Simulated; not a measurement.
# MoSe (P3m1): settings compared

One crystal, MoSe, is run at these levels: HSE06 form with a typed share of exact exchange, PBE0; tasks: single point.

Everything below comes from runs of the program. Logs are shortened: lines on timing, memory, paths and dates and some standing lists are left out, and cuts for length are marked.

### 1 The structure

The structure is trigonal, space group P3m1 (No. 156). The conventional cell has a = 3.471 Å, b = 3.471 Å, c = 4.373 Å, α = 90.00°, β = 90.00°, γ = 120.00°. Around Mo (site symmetry 3m) lie 3 Se at 2.04 Å. Se (site symmetry 3m) is surrounded by 3 Mo at 2.04 Å.

The cell was built by a generator and needn't be a form met in nature.

### 2 Single point, HSE06 form with a typed share of exact exchange

input reads:

```
crystal:
  lattice:
    - [3.47066859, 0.0, 0.0]
    - [-1.7353343, 3.00568717, 0.0]
    - [0.0, 0.0, 4.37279534]
  atoms:
    - { symbol: Mo, position: [0.66666667, 0.33333333, 0.02544455] }
    - { symbol: Se, position: [0.33333333, 0.66666667, 0.11843047] }
hamiltonian:
  xc: { exchange: pbe, correlation: pbe, exx: { coeff: 0.25, omega: 0.6 } }
  pseudopotentials: { kind: paw }
kpoints:
  mp_grid: { grid: [5, 5, 3] }
scf:
  occupations: { method: fermi_dirac, width: 0.05 }
output:
  forces: true
  stress: true
  eigenvalues: true
```

Potentials or basis: built-in PAW.

Standard output:

```text
Warning: output.stress: scf.convergence.dr2_threshold = 1e-7 eV (the SCF's general default) is looser than the 2e-10 eV advised for a printed stress (1e-10 eV for each atom of the cell: 2). What an SCF threshold leaves in a stress goes as its square root, and in the free energy as the threshold itself, and one threshold admits the most on a small cell: of the crystals measured, under no hybrid functional and no lock of the moments, on runs that ended without the residual-converged pass, on stresses that held no estimate of that error, the worst erred by over 100 MPa in a component at 1e-7 eV an atom and by under 5 at 1e-10. Set scf.convergence.dr2_threshold to 2e-10 eV or tighter. The threshold is an SCF's pass mark: one that does not reach it within its budget of iterations ends unconverged, or closes short of it on a stop that the run arms, and scf.convergence.dr2_threshold's page says what that costs each kind of run
Warning: output.stress: scf.exx.energy_threshold = 1e-6 eV is looser than the 2e-8 eV advised for a stress under a hybrid functional (1e-8 eV for each atom of the cell: 2). Every SCF of the exchange loop can meet its threshold on dr2 while the loop round them stops early: no threshold on dr2 bounds what that leaves in the stress. Set scf.exx.energy_threshold to 2e-8 eV or tighter. The threshold is the loop's pass mark: a loop that does not reach it within its budget of cycles ends unconverged, and scf.exx.energy_threshold's page has the law
GPUs: using 1 of 1 available (devices: 1).
Engine: dft, x86_64-unknown-linux-gnu
Pseudopotentials: kind: paw
Pseudopotential: Mo, paw, valence charge 14, recommended cutoff 420 eV (normal), Mo.paw
Pseudopotential: Se, paw, valence charge 16, recommended cutoff 420 eV (normal), Se.paw
Functional definition: unnamed
  parameter a_1 = 0.25
  parameter omega_1 = 0.6/angstrom
  exchange = pbe_x + (-a_1)*pbe_x_sr(omega_1) + a_1*exact_x_sr(omega_1)
  correlation = pbe_c
device memory: the entry about to start is reckoned to put 0.5 GiB on a device that reports 47.9 GiB free (of which the cap on the GPU budget leaves the run 18.0 GiB)
GPU FFT provider: cuFFT
GPU libraries: cuBLAS 13.8.2, cuFFT 12.4.0, cuSOLVER 12.3.4
Crystal: 2 atoms, lattice volume = 45.616 Å³
Basis set: ecut = 420 eV, 885 PW (Γ), exchange–correlation on 48×48×60 points (8 copies of the dense FFT grid, shifted against one another)
Bands: 19, of which v1, the nominal top of the filled ones, is band 15 counted from 1 (14 counted from 0)
Symmetry: 6 space group operations
Space group: P3m1 (ITA 156), of the structure as read, at distance tolerance 3.6e-5 Å
k-points: 12 of 75 (time reversal used)
Non-local potential: Mo, projectors of the file, l = 0: 3, l = 1: 2, l = 2: 2, l = 3: 1
Non-local potential: Se, projectors of the file, l = 0: 2, l = 1: 2, l = 2: 3, l = 3: 1
PAW form: soft (Blöchl's): semilocal exchange-correlation on the pseudo side does not see the compensation charge
PAW frozen core: Mo, regenerated for the run's functional, and the local potential with it (the file was generated under x = pbe(κ = 0.804, μ = 0.2195149727645171), c = pbe(β = 0.06672455060314922))
PAW frozen core: Se, regenerated for the run's functional, and the local potential with it (the file was generated under x = pbe(κ = 0.804, μ = 0.2195149727645171), c = pbe(β = 0.06672455060314922))
PAW one-centre angular grid: Mo, 590 points (default); XC on 64 Gauss nodes
PAW one-centre angular grid: Se, 590 points (default); XC on 64 Gauss nodes
Initial density: superposition of atomic densities (neutral atoms: chi_scale 0, normalization atom), corrected by the library's trained network
Initial wavefunctions: pseudopotential atomic-orbital guess
GPU buffer pool allocated for 17280 grid points (all kernels)
GPU transforms: local potential and band sums: pruned to the plane-wave sphere, on 24×24×30
Functional: x = pbe(κ = 0.804, μ = 0.2195149727645171), c = pbe(β = 0.06672455060314922), warm-up for x = pbe(κ = 0.804, μ = 0.2195149727645171) + 0.25 (exact − pbe) at short range (hse, ω = 0.6 Å⁻¹), c = pbe(β = 0.06672455060314922)
SCF iter   1: F=—  HF=-10418.554833 eV  |F-HF|=—  |Δ(HF+E_count)|=         —  Δρ=1.23e-2  dr2=8.57e-2  ethr=1.77e-3  ⟨swp⟩=7.2  Hψ=1003  notcnv=0
preconditioner: auto → none  [metal: Δε(μ)=0.086 eV  Ē_g=8.642 eV  σ=0.050 eV  W_gap=0.38  n_scr=20 (ndim 8)  ℏωp=19.0 eV  f_vac=0.166  D(μ)=2.48/eV (n_scr^D=22)  sad-step TF]
SCF iter   2: F=—  HF=-10418.545131 eV  |F-HF|=—  |Δ(HF+E_count)|=   9.70e-3  Δρ=7.41e-3  dr2=3.87e-2  ethr=2.86e-4  ⟨swp⟩=3.7  Hψ=478  notcnv=0  defer=2
iter 3 solved again at ethr=1.09e-5 eV; its pass at ethr=1.29e-4 eV (dr2=3.27e-3 eV) is discarded
SCF iter   3: F=—  HF=-10418.539345 eV  |F-HF|=—  |Δ(HF+E_count)|=   5.79e-3  Δρ=2.09e-3  dr2=3.30e-3  ethr=1.09e-5  ⟨swp⟩=2.0  Hψ=1011  notcnv=0
SCF iter   4: F=—  HF=-10418.539630 eV  |F-HF|=—  |Δ(HF+E_count)|=   2.85e-4  Δρ=2.22e-3  dr2=3.97e-3  ethr=1.09e-5  ⟨swp⟩=4.0  Hψ=655  notcnv=0
SCF iter   5: F=—  HF=-10418.538753 eV  |F-HF|=—  |Δ(HF+E_count)|=   8.78e-4  Δρ=4.11e-4  dr2=1.22e-4  ethr=1.09e-5  ⟨swp⟩=3.0  Hψ=465  notcnv=0
SCF iter   6: F=—  HF=-10418.538749 eV  |F-HF|=—  |Δ(HF+E_count)|=   3.48e-6  Δρ=7.58e-5  dr2=2.81e-6  ethr=4.05e-7  ⟨swp⟩=3.0  Hψ=485  notcnv=0
SCF iter   7: F=—  HF=-10418.538750 eV  |F-HF|=—  |Δ(HF+E_count)|=   8.98e-7  Δρ=2.73e-5  dr2=1.53e-7  ethr=9.36e-9  ⟨swp⟩=4.0  Hψ=618  notcnv=0
SCF iter   8: F=—  HF=-10418.538750 eV  |F-HF|=—  |Δ(HF+E_count)|=   1.03e-7  Δρ=5.04e-6  dr2=1.70e-8  ethr=5.10e-10  ⟨swp⟩=3.1  Hψ=491  notcnv=0
SCF iter   9: F=—  HF=-10418.538750 eV  |F-HF|=—  |Δ(HF+E_count)|=  1.13e-10  Δρ=2.07e-6  dr2=4.59e-9  ethr=5.68e-11  ⟨swp⟩=3.2  Hψ=498  notcnv=0
SCF iter  10: F=-10418.538750 eV  HF=-10418.538750 eV  |F-HF|=2.36e-11  |Δ(HF+E_count)|=  7.88e-10  Δρ=8.63e-7  dr2=2.37e-10  ethr=1.53e-11  ⟨swp⟩=3.0  Hψ=485  notcnv=0
[... 17 lines left out ...]
SCF iter   4: F=—  HF=-10422.081745 eV  |F-HF|=—  |Δ(HF+E_count)|=   5.84e-3  Δρ=1.99e-3  dr2=1.07e-3  ethr=1.56e-6  ⟨swp⟩=3.6  Hψ=604  notcnv=0
SCF iter   5: F=—  HF=-10422.081500 eV  |F-HF|=—  |Δ(HF+E_count)|=   2.45e-4  Δρ=3.21e-4  dr2=2.42e-4  ethr=1.56e-6  ⟨swp⟩=3.0  Hψ=430  notcnv=0
SCF iter   6: F=—  HF=-10422.081991 eV  |F-HF|=—  |Δ(HF+E_count)|=   4.91e-4  Δρ=7.11e-4  dr2=1.98e-4  ethr=2.75e-7  ⟨swp⟩=3.2  Hψ=515  notcnv=0
SCF iter   7: F=—  HF=-10422.082009 eV  |F-HF|=—  |Δ(HF+E_count)|=   1.85e-5  Δρ=3.12e-4  dr2=4.80e-5  ethr=2.75e-7  ⟨swp⟩=3.0  Hψ=446  notcnv=0
SCF iter   8: F=-10422.081999 eV  HF=-10422.081999 eV  |F-HF|=3.08e-7  |Δ(HF+E_count)|=   1.02e-5  Δρ=7.58e-5  dr2=2.77e-6  ethr=1.55e-7  ⟨swp⟩=3.3  Hψ=487  notcnv=0
SCF 2 stopped early in 8 iterations: F = -10422.081999 eV  dr2 = 2.77e-6
  Residual-converged pass: ⟨swp⟩=4.8  Hψ=755  notcnv=0  max |occ|·‖R‖ = 6.4e-6 eV (tolerance 6.7e-6 eV)  dr2=2.79e-6  dr2_onsite=1.14e-7  max |Δocc| = 1.5e-7
hybrid outer 1: dexx = +8.882e-3 eV, tail = 4.08e-5 eV
GPU FFT provider: cuFFT
GPU libraries: cuBLAS 13.8.2, cuFFT 12.4.0, cuSOLVER 12.3.4
GPU buffer pool allocated for 17280 grid points (all kernels)
GPU transforms: local potential and band sums: pruned to the plane-wave sphere, on 24×24×30
Exchange kernel: α = 0.2500, screened, ω = 0.6000 Å⁻¹, Wigner–Seitz truncation, v(0) = 125.6606 eV·Å³, q-mesh 5×5×3, nearest image of the exchange supercell L = 13.12 Å, pair-density grid 15×15×20, without the augmentation charges, whose exchange is taken in its separable form by FFT convolution over the k-point mesh (sized by the pseudopotential files, 24×24×30 at the most), smooth part of the exact exchange by density-matrix convolution in up to 1.43 GiB of GPU memory as planned if the GPU has room (build and FFT work areas not counted)
Frozen-core exchange: fock
SCF iter   1: F=—  HF=-10422.082004 eV  |F-HF|=—  |Δ(HF+E_count)|=         —  Δρ=6.38e-5  dr2=9.59e-7  ethr=6.80e-7  ⟨swp⟩=4.5  Hψ=569  notcnv=0
preconditioner: auto → none  [insulator: Δε(μ)=0.268 eV  Ē_g=9.207 eV  σ=0.050 eV  W_gap=0.54  n_scr=20 (ndim 8)  ℏωp=19.0 eV  f_vac=0.141  D(μ)=2.60/eV (n_scr^D=22)]
SCF iter   2: F=—  HF=-10422.082004 eV  |F-HF|=—  |Δ(HF+E_count)|=   4.87e-7  Δρ=2.53e-5  dr2=2.06e-7  ethr=3.00e-9  ⟨swp⟩=3.5  Hψ=565  notcnv=0
SCF iter   3: F=—  HF=-10422.082004 eV  |F-HF|=—  |Δ(HF+E_count)|=   1.52e-7  Δρ=1.52e-5  dr2=5.74e-8  ethr=5.47e-10  ⟨swp⟩=3.7  Hψ=501  notcnv=0
SCF iter   4: F=—  HF=-10422.082004 eV  |F-HF|=—  |Δ(HF+E_count)|=   3.05e-8  Δρ=7.66e-6  dr2=2.90e-8  ethr=1.69e-10  ⟨swp⟩=3.2  Hψ=564  notcnv=0
SCF iter   5: F=-10422.082004 eV  HF=-10422.082004 eV  |F-HF|=3.49e-9  |Δ(HF+E_count)|=   4.98e-9  Δρ=3.06e-6  dr2=4.62e-9  ethr=9.41e-11  ⟨swp⟩=3.2  Hψ=507  notcnv=0
SCF 3 converged in 5 iterations: F = -10422.082004 eV  dr2 = 4.62e-9
  Residual-converged pass: ⟨swp⟩=3.5  Hψ=600  notcnv=0  max |occ|·‖R‖ = 9.3e-7 eV (tolerance 1.0e-6 eV)  dr2=4.70e-9  dr2_onsite=7.17e-10  max |Δocc| = 8.2e-12
hybrid outer 2: dexx = +7.154e-7 eV, tail = 2.97e-8 eV, Δε = 2.15e-3 eV (about 7.94e-5 eV left of the loop's levels), ΔF = 7.33e-3 eV/Å (tail 9.66e-4)
hybrid SCF converged: 2 outer / 13 inner (+10 warm-up), last move |dexx| = 7.15e-7 eV, tail = 2.97e-8 eV
Stability not checked: this state was not tested for a lower state beside it, because the functional holds exact exchange (a hybrid, or Hartree-Fock), whose exchange loop this test does not read (fock_operator; see scf.lower_state_search)
Free energy (F): -10422.082004 eV
Frozen-core exchange: fock
Harris-Foulkes:  -10422.082004 eV  (|F-HF|=3.49e-9)
Internal energy: -10422.061190 eV  (E = F + TS)
E sigma→0 (E₀):  -10422.071597 eV
Entropy (-TS):   -0.020814 eV (-10.407 meV/atom)
Fermi energy:    11.028930 eV
--- Per-component energies (eV) ---
  E_band       = -604.096657
  E_kinetic    = 584.367569
  E_local      = -4652.888312  (includes V_loc(G=0)·N_el)
  E_nonlocal   = -446.257945
  E_hartree    = 2114.923612
  E_xc         = -249.092541
  E_vxc        = -279.506706  (∫ρ·V_xc dr)
  E_exx        = -91.578086  (= α·E_x^exact, valence–valence)
  E_paw        = -5069.694130  (= ΣΔE_a)
  E_vpaw       = 143.499693  (= ΣTr[D̂ρ^β])
  E_aug_tail   = -0.000545  (compensation charges beyond the density's cutoff)
  E_ewald      = -2610.312227
  E_core_change = -1.528585  (= ΣΔE_core)
  E_smearing   = -0.020814  (= −TS)
  E_closure    = 0.000001  (closes the sum)
  Σ components = -10422.082004   (vs F -10422.082004, Δ=0.00e0)
--- Forces (eV/Å), atoms counted from 1 ---
  atom   1  Mo     0.00000000     0.00000000    -6.51883926
  atom   2  Se    -0.00000000    -0.00000000     6.51928957
  max |Σ_I F_I| component: 4.50e-4 eV/Å
--- Stress (GPa, compression-positive) ---
       99.330347       0.000000      -0.000000
        0.000000      99.330347      -0.000000
       -0.000000      -0.000000       2.270271
  P = ⅓ Tr σ = 66.9770 GPa (669.770 kbar)
--- Band table (eV; the first three rows and the last of 12) ---
  k-point 0: bands = ["-52.2863", "-41.2927", "-41.2927", "-41.2082", "-41.2082", "-41.2070", "-25.6000", "-25.6000", "-24.8931", "-5.3481", "4.1554", "4.1554", "6.1748", "10.3255", "11.0199", "11.0199", "15.7878", "18.5139", "19.7321"]
  k-point 1: bands = ["-52.2861", "-41.2927", "-41.2927", "-41.2082", "-41.2082", "-41.2070", "-25.5998", "-25.5998", "-24.8986", "-5.2880", "4.1701", "4.1701", "5.5908", "10.9213", "10.9213", "11.4076", "16.1026", "17.9184", "19.6777"]
  k-point 2: bands = ["-52.2792", "-41.2883", "-41.2785", "-41.2116", "-41.2082", "-41.2064", "-25.7598", "-25.6415", "-24.8783", "-4.8208", "3.9662", "4.9070", "6.1432", "9.7855", "10.8188", "12.3443", "16.1769", "16.9762", "17.6922"]
  k-point 11: bands = ["-52.2640", "-41.2787", "-41.2376", "-41.2255", "-41.2092", "-41.2083", "-26.0229", "-25.7921", "-24.8533", "-3.6920", "4.8228", "6.0013", "6.6993", "9.2374", "10.7534", "11.5801", "13.5722", "14.5040", "16.3392"]
```

Run time: 34 s. Hardware: 1 × NVIDIA H100 80GB HBM3 with 2 threads of AMD EPYC 7R13 (Zen 3), shared host; peak memory 1.7 GiB.

Results:

```yaml
Free_energy: -10422.0820 eV
Pressure: 67.0 GPa
Largest_force: 6.519 eV/Å
Band_gap_on_the_k_mesh: none (metal or under the smearing width)
```

Forces in eV/Å, atoms in the order of the input:
```
Mo   0.000  0.000 -6.519
Se   0.000  0.000  6.519
```

Caveat: the k mesh is coarse (spacing up to 0.48 Å⁻¹), so the values aren't converged, least of all with exact exchange; the pressure on the cell as given is tens of GPa; the PAW data sets come from PBE, with cores solved anew for the run's functional, which leaves a small shift of forces and pressure; forces of over 1 eV/Å show positions far from the minimum, so gaps and moduli don't describe the material at rest; the thresholds are loose for stress.

### 3 Single point, PBE0

input: that of step 2 with these lines changed.

```diff
@@ -9,3 +9,3 @@
 hamiltonian:
-  xc: { exchange: pbe, correlation: pbe, exx: { coeff: 0.25, omega: 0.6 } }
+  xc: pbe0
   pseudopotentials: { kind: paw }
```

Potentials or basis: built-in PAW.

Wall time 24 s (1 × NVIDIA H100 80GB HBM3 with 2 threads of AMD EPYC 7R13 (Zen 3), shared host); peak memory 1.7 GiB.

Results (log left out):

| Property | Result |
| --- | --- |
| Free energy | -10421.3330 eV |
| Pressure | 65.9 GPa |
| Largest force | 6.546 eV/Å |
| Band gap on the k mesh | none (metal or under the smearing width) |

Forces on the atoms (eV/Å):
```
Mo   0.000  0.000 -6.546
Se   0.000  0.000  6.546
```

Stress tensor (GPa, compression positive):
```
98.28  0.00  0.00
 0.00 98.28  0.00
 0.00  0.00  1.21
```

Levels at points of the mesh, in eV from the Fermi level:
```
           k point  band 11  band 12  band 13  band 14  band 15  band 16  band 17  band 18  band 19
(0.00, 0.00, 0.00)    -7.71    -7.71    -5.64    -0.91    -0.56    -0.56     5.57     8.37     9.67
```

Caveat: the k mesh is coarse (spacing up to 0.48 Å⁻¹), so the values aren't converged, least of all with exact exchange; the pressure on the cell as given is tens of GPa; this functional lacks dispersion, which binds the layers, so the pressure and a relaxed spacing across them are unreliable; the PAW data sets come from PBE, with cores solved anew for the run's functional, which leaves a small shift of forces and pressure; forces of over 1 eV/Å show positions far from the minimum, so gaps and moduli don't describe the material at rest; the thresholds are loose for stress.
